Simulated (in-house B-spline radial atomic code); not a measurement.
**Pa³³⁺: excited configurations**

Wanted: excitation energies of Pa³³⁺ as differences of total energies (ΔSCF).

The numbers are computed with in-house B-spline radial atomic code version 1 (Dirac-Hartree-Fock, average of configuration, Fermi nucleus, basis-set limit), except any that are marked as measured or tabulated.

## Step 1: What is computed

| Item | Value |
| --- | --- |
| element | protactinium (Z = 91) |
| charge | +33 |
| electrons | 58 |
| configuration | [Kr] 4d10 4f12 |
| Hamiltonian | Dirac-Coulomb |
| nucleus | Fermi, rms radius 5.700 fm |

Outer shells as boxes (Hund's rule):

[Kr] 4d10 4f12
```
[Kr] core
4d [↑↓][↑↓][↑↓][↑↓][↑↓]
4f [↑↓][↑↓][↑↓][↑↓][↑↓][↑ ][↑ ]
```

The boxes draw the filling by Hund's rule, which heavy ions in jj coupling don't follow; these runs average over all states of the configuration.

The run's settings:

```ini
Z = 91
electrons = 58.0
configuration = [Kr] 4d10 4f12
hamiltonian = dirac
method = hf
spin_polarised = False
nucleus = fermi
rms_radius = 5.699522479557397
mass_number = 231
atomic_mass = 231.0358825
speed_of_light = 137.035999084
```

From the earlier run of the reference: total energy -26741.226651 hartree. Levels, eight at most:

```tsv
orbital	occupation	energy (eV)	<r> (bohr)
3d5/2	6	-4520.77	0.1420
4s1/2	2	-2393.88	0.3211
4p1/2	2	-2231.65	0.3190
4p3/2	4	-2000.22	0.3506
4d3/2	4	-1740.02	0.3448
4d5/2	6	-1695.96	0.3543
4f5/2	5.14286	-1361.77	0.3354
4f7/2	6.85714	-1350.11	0.3398
```

## Step 2: Configuration [Kr] 4d10 4f11 6f1

The settings differ from step 1 so:

```diff
@@ -2,3 +2,3 @@
 electrons = 58.0
-configuration = [Kr] 4d10 4f12
+configuration = [Kr] 4d10 4f11 6f1
 hamiltonian = dirac
```

The program writes no log. Results of the run, from its result record (rounded, main fields):

```text
{
  "status": "converged",
  "iterations": 9,
  "energy [hartree]": {"total": -26710.4806311, "kinetic": 32550.6116588, "nuclear": -66402.4709678, "coulomb": 7552.80020504, "exact_exchange": -411.421527093},
  "breit [hartree]": {"gaunt": 39.90805, "retardation": -4.191797, "frequency_dependence": -0.9460363},
  "qed [hartree]": {"self_energy": 32.23989, "uehling": -7.911867, "wichmann_kroll": 0.415873},
  "recoil [hartree]": 0.03669395,
  "total_with_corrections [hartree]": -26650.929824,
  "orbitals [hartree, bohr; first row names the columns]": [
    ["name", "occ", "eps", "<r>"],
    ["1s1/2", 2.0, -4208.7987, 0.013878],
    ["2s1/2", 2.0, -822.40605, 0.057459],
    ["2p1/2", 2.0, -793.29714, 0.046655],
    ["2p3/2", 4.0, -659.80047, 0.056697],
    ["3s1/2", 2.0, -239.12558, 0.14914],
    ["3p1/2", 2.0, -225.97099, 0.14031],
    ["3p3/2", 4.0, -194.82696, 0.15815],
    ["3d3/2", 4.0, -174.10593, 0.1366],
    ["3d5/2", 6.0, -167.78956, 0.14189],
    ["4s1/2", 2.0, -89.324641, 0.32013],
    ["4p1/2", 2.0, -83.357427, 0.31788],
    ["4p3/2", 4.0, -74.775472, 0.34908],
    ["4d3/2", 4.0, -65.204825, 0.34292],
    ["4d5/2", 6.0, -63.565115, 0.35227],
    ["4f5/2", 4.7143, -51.398946, 0.33226],
    ["4f7/2", 6.2857, -50.962643, 0.33654],
    ["6f5/2", 0.42857, -18.953156, 1.1733],
    ["6f7/2", 0.57143, -18.881643, 1.1785]
  ],
  "sum_r [bohr^k]": {"-1": 729.8289, "1": 14.08765, "2": 5.861421},
  "energy_minus_base [hartree]": 30.7460198,
  "energy_minus_base_with_corrections [hartree]": 30.7394379
}
```

It took 0.96 s on 1 thread, shared host.

energy_minus_base is the energy less that of the reference run.

## Step 3: Run with [Kr] 4d9 4f12 5p1

The settings differ from step 2 so:

```diff
@@ -2,3 +2,3 @@
 electrons = 58.0
-configuration = [Kr] 4d10 4f11 6f1
+configuration = [Kr] 4d9 4f12 5p1
 hamiltonian = dirac
```

Results of the run:

```text
{
  "status": "converged",
  "iterations": 9,
  "energy [hartree]": {"total": -26716.9505493, "kinetic": 32559.3332976, "nuclear": -66453.7072604, "coulomb": 7588.10325056, "exact_exchange": -410.679837105},
  "breit [hartree]": {"gaunt": 39.90431, "retardation": -4.190951, "frequency_dependence": -0.9478432},
  "qed [hartree]": {"self_energy": 32.24484, "uehling": -7.912633, "wichmann_kroll": 0.4159221},
  "recoil [hartree]": 0.03669745,
  "total_with_corrections [hartree]": -26657.4002059,
  "orbitals [hartree, bohr; first row names the columns]": [
    ["name", "occ", "eps", "<r>"],
    ["1s1/2", 2.0, -4208.274, 0.013878],
    ["2s1/2", 2.0, -821.88507, 0.057455],
    ["2p1/2", 2.0, -792.78979, 0.046651],
    ["2p3/2", 4.0, -659.27861, 0.05669],
    ["3s1/2", 2.0, -238.44005, 0.14912],
    ["3p1/2", 2.0, -225.30269, 0.14028],
    ["3p3/2", 4.0, -194.14602, 0.15812],
    ["3d3/2", 4.0, -173.43675, 0.13673],
    ["3d5/2", 6.0, -167.11417, 0.14205],
    ["4s1/2", 2.0, -88.651294, 0.32032],
    ["4p1/2", 2.0, -82.667245, 0.31809],
    ["4p3/2", 4.0, -74.106619, 0.34948],
    ["4d3/2", 3.6, -64.626841, 0.34324],
    ["4d5/2", 5.4, -62.993967, 0.35258],
    ["4f5/2", 5.1429, -50.709802, 0.33319],
    ["4f7/2", 6.8571, -50.275971, 0.33749],
    ["5p1/2", 0.33333, -40.422566, 0.61759],
    ["5p3/2", 0.66667, -37.663083, 0.66454]
  ],
  "sum_r [bohr^k]": {"-1": 730.3919, "1": 13.56424, "2": 4.768723},
  "energy_minus_base [hartree]": 24.2761016,
  "energy_minus_base_with_corrections [hartree]": 24.269056
}
```

Wall time 1.1 s (1 thread, shared host).

## Step 4: Configuration [Kr] 4d10 4f11 8d1

The settings differ from step 3 so:

```diff
@@ -2,3 +2,3 @@
 electrons = 58.0
-configuration = [Kr] 4d9 4f12 5p1
+configuration = [Kr] 4d10 4f11 8d1
 hamiltonian = dirac
```

Results of the run:

```text
{
  "status": "converged",
  "iterations": 9,
  "energy [hartree]": {"total": -26702.6974466, "kinetic": 32543.0465581, "nuclear": -66361.4328302, "coulomb": 7526.99774269, "exact_exchange": -411.30891713},
  "breit [hartree]": {"gaunt": 39.90927, "retardation": -4.191785, "frequency_dependence": -0.9461118},
  "qed [hartree]": {"self_energy": 32.24034, "uehling": -7.911912, "wichmann_kroll": 0.4158754},
  "recoil [hartree]": 0.03668945,
  "total_with_corrections [hartree]": -26643.1450762,
  "orbitals [hartree, bohr; first row names the columns]": [
    ["name", "occ", "eps", "<r>"],
    ["1s1/2", 2.0, -4209.251, 0.013878],
    ["2s1/2", 2.0, -822.86958, 0.057459],
    ["2p1/2", 2.0, -793.75773, 0.046656],
    ["2p3/2", 4.0, -660.26408, 0.056698],
    ["3s1/2", 2.0, -239.59768, 0.14914],
    ["3p1/2", 2.0, -226.44279, 0.1403],
    ["3p3/2", 4.0, -195.29683, 0.15814],
    ["3d3/2", 4.0, -174.57676, 0.13659],
    ["3d5/2", 6.0, -168.26031, 0.14189],
    ["4s1/2", 2.0, -89.7642, 0.32004],
    ["4p1/2", 2.0, -83.797229, 0.31778],
    ["4p3/2", 4.0, -75.208216, 0.34895],
    ["4d3/2", 4.0, -65.639138, 0.34273],
    ["4d5/2", 6.0, -63.997555, 0.35207],
    ["4f5/2", 4.7143, -51.834683, 0.33201],
    ["4f7/2", 6.2857, -51.397511, 0.33629],
    ["8d3/2", 0.4, -11.186098, 2.2017],
    ["8d5/2", 0.6, -11.088339, 2.2217]
  ],
  "sum_r [bohr^k]": {"-1": 729.3779, "1": 15.11941, "2": 9.770593},
  "energy_minus_base [hartree]": 38.5292043,
  "energy_minus_base_with_corrections [hartree]": 38.5241857
}
```

Wall time 1.1 s (1 thread, shared host).

## Step 5: Run with [Kr] 4d9 4f12 6s1

The settings differ from step 4 so:

```diff
@@ -2,3 +2,3 @@
 electrons = 58.0
-configuration = [Kr] 4d10 4f11 8d1
+configuration = [Kr] 4d9 4f12 6s1
 hamiltonian = dirac
```

Results of the run:

```text
{
  "status": "converged",
  "iterations": 9,
  "energy [hartree]": {"total": -26704.5987821, "kinetic": 32547.7524637, "nuclear": -66402.0799198, "coulomb": 7560.05311823, "exact_exchange": -410.324444221},
  "breit [hartree]": {"gaunt": 39.87365, "retardation": -4.185583, "frequency_dependence": -0.9454573},
  "qed [hartree]": {"self_energy": 32.2597, "uehling": -7.917218, "wichmann_kroll": 0.4161395},
  "recoil [hartree]": 0.03671271,
  "total_with_corrections [hartree]": -26645.0608295,
  "orbitals [hartree, bohr; first row names the columns]": [
    ["name", "occ", "eps", "<r>"],
    ["1s1/2", 2.0, -4208.8895, 0.013878],
    ["2s1/2", 2.0, -822.4526, 0.057452],
    ["2p1/2", 2.0, -793.35645, 0.04665],
    ["2p3/2", 4.0, -659.83612, 0.056689],
    ["3s1/2", 2.0, -238.95464, 0.14911],
    ["3p1/2", 2.0, -225.80793, 0.14027],
    ["3p3/2", 4.0, -194.64539, 0.15811],
    ["3d3/2", 4.0, -173.94945, 0.13672],
    ["3d5/2", 6.0, -167.62477, 0.14203],
    ["4s1/2", 2.0, -89.106516, 0.32015],
    ["4p1/2", 2.0, -83.106236, 0.31797],
    ["4p3/2", 4.0, -74.536538, 0.34927],
    ["4d3/2", 3.6, -65.067998, 0.34288],
    ["4d5/2", 5.4, -63.43266, 0.35221],
    ["4f5/2", 5.1429, -51.156681, 0.33266],
    ["4f7/2", 6.8571, -50.722091, 0.33694],
    ["6s1/2", 1.0, -26.222498, 0.98292]
  ],
  "sum_r [bohr^k]": {"-1": 729.8247, "1": 13.88678, "2": 5.362924},
  "energy_minus_base [hartree]": 36.6278688,
  "energy_minus_base_with_corrections [hartree]": 36.6084324
}
```

Wall time 0.96 s (1 thread, shared host).

Radial density 4πr²n(r) and radial functions P(r) = rR(r):

```tsv
r (bohr)	4πr²n	4d5/2	4f7/2	6s1/2
0.00140	33.26	0.0001	0.0000	0.1368
0.00211	54.11	0.0003	0.0000	0.1711
0.00318	82.33	0.0009	0.0000	0.2037
0.00479	113.6	0.0028	0.0000	0.2232
0.00723	136.4	0.0087	0.0001	0.2094
0.0109	137.5	0.0259	0.0005	0.1345
0.0165	123.7	0.0738	0.0021	-0.0231
0.0248	133.9	0.1907	0.0088	-0.2263
0.0374	170.6	0.4393	0.0343	-0.3365
0.0564	158.9	0.8364	0.1199	-0.1361
0.0851	142.4	1.1623	0.3569	0.3307
0.128	165.9	0.8228	0.8462	0.3931
0.194	105.1	-0.5592	1.5126	-0.3703
0.292	110.1	-1.8238	1.8191	-0.4816
0.441	57.56	-1.5099	1.3159	0.7243
0.665	5.146	-0.4539	0.4671	0.1606
1.00	1.755	-0.0370	0.0567	-1.3057
1.51	0.2415	-0.0004	0.0012	-0.4914
2.28	0.0003561	0.0000	0.0000	-0.0189
3.44	2.130e-09	0.0000	0.0000	0.0000
```

On the record's full grid the radial density has clear maxima near r = 0.0089, 0.046, 0.13, 0.29, 1.0 bohr.

X-ray form factor of the spherical density:

```tsv
sinθ/λ (1/Å)	f (electrons)
0	58.000
0.1	57.608
0.2	56.476
0.3	54.717
0.4	52.477
0.6	47.111
0.8	41.209
1	35.316
1.4	25.396
1.8	19.253
2.5	14.241
4	8.496
6	5.062
```

## Step 6: [Kr] 4d10 4f11 6s1

The settings differ from step 5 so:

```diff
@@ -2,3 +2,3 @@
 electrons = 58.0
-configuration = [Kr] 4d9 4f12 6s1
+configuration = [Kr] 4d10 4f11 6s1
 hamiltonian = dirac
```

Results of the run:

```text
{
  "status": "converged",
  "iterations": 9,
  "energy [hartree]": {"total": -26717.7955157, "kinetic": 32562.7991909, "nuclear": -66430.1883473, "coulomb": 7561.11246952, "exact_exchange": -411.518828859},
  "breit [hartree]": {"gaunt": 39.92592, "retardation": -4.193641, "frequency_dependence": -0.945717},
  "qed [hartree]": {"self_energy": 32.26024, "uehling": -7.916854, "wichmann_kroll": 0.4161207},
  "recoil [hartree]": 0.03672395,
  "total_with_corrections [hartree]": -26658.2127212,
  "orbitals [hartree, bohr; first row names the columns]": [
    ["name", "occ", "eps", "<r>"],
    ["1s1/2", 2.0, -4208.5742, 0.013878],
    ["2s1/2", 2.0, -822.24147, 0.05746],
    ["2p1/2", 2.0, -793.11502, 0.046656],
    ["2p3/2", 4.0, -659.6281, 0.056699],
    ["3s1/2", 2.0, -238.99953, 0.14914],
    ["3p1/2", 2.0, -225.83368, 0.14031],
    ["3p3/2", 4.0, -194.69137, 0.15815],
    ["3d3/2", 4.0, -173.96489, 0.1366],
    ["3d5/2", 6.0, -167.6496, 0.1419],
    ["4s1/2", 2.0, -89.204267, 0.32006],
    ["4p1/2", 2.0, -83.224779, 0.31787],
    ["4p3/2", 4.0, -74.642668, 0.3491],
    ["4d3/2", 4.0, -65.068672, 0.34292],
    ["4d5/2", 6.0, -63.42917, 0.35228],
    ["4f5/2", 4.7143, -51.261416, 0.3323],
    ["4f7/2", 6.2857, -50.825095, 0.33659],
    ["6s1/2", 1.0, -26.22745, 0.98277]
  ],
  "sum_r [bohr^k]": {"-1": 730.1336, "1": 13.89472, "2": 5.368102},
  "energy_minus_base [hartree]": 23.4311351,
  "energy_minus_base_with_corrections [hartree]": 23.4565407
}
```

It took 0.88 s on 1 thread, shared host.

## Step 7: Energies above the reference

| net move | configuration | energy above the reference (eV) | with Breit, QED, recoil (eV) | largest <r> (bohr) |
| --- | --- | --- | --- | --- |
| 4f → 6s | [Kr] 4d10 4f11 6s1 | 637.59 | 638.28 | 0.983 |
| 4d → 5p | [Kr] 4d9 4f12 5p1 | 660.59 | 660.39 | 0.665 |
| 4f → 6f | [Kr] 4d10 4f11 6f1 | 836.64 | 836.46 | 1.18 |
| 4d → 6s | [Kr] 4d9 4f12 6s1 | 996.70 | 996.17 | 0.983 |
| 4f → 8d | [Kr] 4d10 4f11 8d1 | 1048.43 | 1048.30 | 2.22 |

Quantum defects of the promoted electron, δ = n − ζ/√(−2ε) with ζ = 34 and ε its orbital energy in hartree:

| promotion | δ |
| --- | --- |
| 4f → 6s | 1.306 |
| 4d → 5p | 1.130 |
| 4f → 6f | 0.472 |
| 4d → 6s | 1.305 |
| 4f → 8d | 0.793 |

**Reading.** The energies run from 637.59 eV (4f → 6s) to 1048.43 eV (4f → 8d). Two partly filled shells share a symmetry and can mix in the average, which may lower the energy, for: 4f → 6f. These are averages over configurations, without correlation, not spectroscopic levels.
